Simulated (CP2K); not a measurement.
# InBr3 (indium tribromide) at GFN2-xTB

What is the energy difference between two shapes of InBr3 (indium tribromide) at GFN2-xTB? 

Program for the calculation: CP2K 2026.2.

### Step 1. The system as given

InBr3: 4 atoms, total charge 0, spin state singlet. As SMILES, `[Br][In]([Br])[Br]`. Geometry: a GFN2-xTB relaxation, a rough one for these elements and not checked as a minimum.

Bond lengths: Br1–In2 2.492 Å, In2–Br3 2.490 Å, In2–Br4 2.491 Å. Angles: Br1–In2–Br3 120.0°, Br1–In2–Br4 120.0°, Br3–In2–Br4 120.0°.

### Step 2. Energy and forces at GFN2-xTB

The input, run.inp:

```
&global
  project run
  run_type ENERGY_FORCE
  print_level MEDIUM
&end global

&force_eval
  method QUICKSTEP
  &dft
    charge 0
    multiplicity 1
    &qs
      method XTB
      eps_default 1.0E-10
      &xtb
        gfn_type TBLITE
        &tblite
          method GFN2
        &end tblite
        check_atomic_charges F
      &end xtb
    &end qs
    ! cluster boundary conditions
    &poisson
      periodic NONE
      poisson_solver ANALYTIC
    &end poisson
    &scf
      scf_guess ATOMIC
      eps_scf 1.0E-07
      max_scf 150
      added_mos 8
      &diagonalization
        algorithm STANDARD
      &end diagonalization
      &mixing
        method DIRECT_P_MIXING
        alpha 0.4
      &end mixing
    &end scf
    &print
      &moments
        periodic F
        reference COM
        max_moment 1
      &end moments
      &mo ON
        energies T
        occupation_numbers T
        ndigits 6
        &each
          qs_scf 0
        &end each
        add_last NUMERIC
      &end mo
      &hirshfeld OFF
      &end hirshfeld
    &end print
  &end dft
  ! atoms, cell and kinds
  &subsys
    &cell
      abc [angstrom] 12.9 14.2 13
      periodic NONE
    &end cell
    &coord
      Br     1.677770    -0.094710     1.839530
      In     0.000100    -0.000200    -0.000310
      Br    -1.219250    -2.062410    -0.680460
      Br    -0.458620     2.157320    -1.158770
    &end coord
    &topology
      &center_coordinates
      &end center_coordinates
    &end topology
  &end subsys
  ! extra output
  &print
    &forces ON
    &end forces
  &end print
&end force_eval
```

Run with:

```
$ OMP_NUM_THREADS=1 cp2k.psmp -i run.inp > run.out 2>&1
```

Output (excerpt; [...] marks lines left out):

```text
CP2K| version string:                                       CP2K version 2026.2
[...]
 GLOBAL| Method name                                                        CP2K
[...]
 GLOBAL| Run type                                                   ENERGY_FORCE
[...]
                             - Atoms:                                          4
[...]
                             - Spherical basis functions:                     36
[...]
 Number of electrons:                                                         24
[...]
  *** SCF run converged in    19 steps ***
[...]
  Fermi energy:                                                -0.39369470525674
[...]
 TB_DIPOLE| Moment [Debye]         -0.00208868      -0.00312432      -0.00207316
 TB_DIPOLE| Derivative [a.u.]       0.00000000       0.00000000       0.00000000
[...]
 ENERGY| Total FORCE_EVAL ( QS ) energy [hartree]            -13.638678179623282
 FORCES| Atomic forces [hartree/bohr]
 FORCES|   Atom     x               y               z               |f|
 FORCES|      1  2.43710105E-06  2.25543269E-06 -2.05108928E-06   3.90299954E-06
 FORCES|      2  1.11649935E-04  1.50694094E-04  8.59676863E-05   2.06312533E-04
 FORCES|      3 -1.10138467E-04 -1.89887754E-04 -6.43093801E-05   2.28743388E-04
 FORCES|      4 -3.94856921E-06  3.69382275E-05 -1.96072169E-05   4.20055569E-05
 FORCES| Sum    -3.19162015E-18 -2.30392962E-18  3.46944695E-18
 FORCES| Total atomic force                                       5.24705565E-18
[...]
```

Wall time 0.22 s (1 thread of Arm Neoverse V2, shared host).

### Step 3. The distorted shape

The input, job.inp:

```
&GLOBAL
   PROJECT_NAME job
   RUN_TYPE ENERGY_FORCE
   PRINT_LEVEL MEDIUM
&END GLOBAL
&FORCE_EVAL
   METHOD Quickstep
   &DFT
      &QS
         METHOD XTB
         EPS_DEFAULT 1.0E-10
         &XTB
            GFN_TYPE TBLITE
            &TBLITE
               METHOD GFN2
            &END TBLITE
            CHECK_ATOMIC_CHARGES F
         &END XTB
      &END QS
      &POISSON
         PERIODIC NONE
         POISSON_SOLVER ANALYTIC
      &END POISSON
      &SCF
         SCF_GUESS ATOMIC
         EPS_SCF 1.0E-07
         MAX_SCF 150
         ADDED_MOS 8
         &DIAGONALIZATION
            ALGORITHM STANDARD
         &END DIAGONALIZATION
         &MIXING
            METHOD DIRECT_P_MIXING
            ALPHA 0.4
         &END MIXING
      &END SCF
      &PRINT
         &MOMENTS
            PERIODIC F
            REFERENCE COM
            MAX_MOMENT 1
         &END MOMENTS
         &MO ON
            ENERGIES T
            OCCUPATION_NUMBERS T
            NDIGITS 6
            &EACH
               QS_SCF 0
            &END EACH
            ADD_LAST NUMERIC
         &END MO
         &HIRSHFELD OFF
         &END HIRSHFELD
      &END PRINT
   &END DFT
   &SUBSYS
      &CELL
         ABC 13 14.2 13.1
         PERIODIC NONE
      &END CELL
      &COORD
         Br     1.734250    -0.076035     1.905025
         In    -0.047844     0.049520    -0.034111
         Br    -1.223871    -2.042116    -0.627944
         Br    -0.412134     2.120160    -1.154081
      &END COORD
      &TOPOLOGY
         &CENTER_COORDINATES
         &END CENTER_COORDINATES
      &END TOPOLOGY
   &END SUBSYS
   &PRINT
      &FORCES ON
      &END FORCES
   &END PRINT
&END FORCE_EVAL
```

Run with:

```
$ OMP_NUM_THREADS=1 cp2k.psmp job.inp > job.out
```

Output (excerpt; [...] marks lines left out):

```text
CP2K| version string:                                       CP2K version 2026.2
[...]
 GLOBAL| Method name                                                        CP2K
[...]
 GLOBAL| Run type                                                   ENERGY_FORCE
[...]
                             - Atoms:                                          4
[...]
                             - Spherical basis functions:                     36
[...]
 Number of electrons:                                                         24
[...]
  *** SCF run converged in    24 steps ***
[...]
  Fermi energy:                                                -0.39451461445874
[...]
 TB_DIPOLE| Moment [Debye]         -0.59871257       0.38939309      -0.74304265
 TB_DIPOLE| Derivative [a.u.]       0.00000000       0.00000000       0.00000000
[...]
 ENERGY| Total FORCE_EVAL ( QS ) energy [hartree]            -13.633232174216692
 FORCES| Atomic forces [hartree/bohr]
 FORCES|   Atom     x               y               z               |f|
 FORCES|      1 -1.27080044E-02  1.15048874E-03 -1.37466285E-02   1.87559803E-02
 FORCES|      2  1.94575659E-02 -2.04917978E-02  2.75559417E-02   3.94694891E-02
 FORCES|      3 -2.34278935E-03 -2.91540695E-03 -1.41834010E-03   3.99999353E-03
 FORCES|      4 -4.40677216E-03  2.22567160E-02 -1.23909730E-02   2.58518328E-02
 FORCES| Sum    -2.08166817E-17  0.00000000E+00  1.73472348E-18
 FORCES| Total atomic force                                       2.08888368E-17
[...]
```

It took 0.24 s on 1 thread of Arm Neoverse V2, shared host.

### Step 4. Outcome

Level: GFN2-xTB.

```
                                                  quantity         value
                                 first shape: total energy  -13.63868 Eh
    first shape: dipole moment (from atomic charges alone)        0.00 D
                                  first shape: HOMO energy     -12.38 eV
                                  first shape: LUMO energy      -9.82 eV
                                first shape: HOMO–LUMO gap       2.56 eV
                     first shape: largest force on an atom    0.012 eV/Å
                             distorted shape: total energy  -13.63323 Eh
distorted shape: dipole moment (from atomic charges alone)        1.03 D
                              distorted shape: HOMO energy     -12.14 eV
                              distorted shape: LUMO energy      -9.84 eV
                            distorted shape: HOMO–LUMO gap       2.31 eV
                 distorted shape: largest force on an atom    2.030 eV/Å
                    energy change with the atoms displaced      0.148 eV
```

**Reading.** With the atoms displaced the energy rises by 0.15 eV (3.4 kcal/mol). The dipole (distorted shape) comes from point charges on the atoms alone, without atomic dipoles, so it is partial.
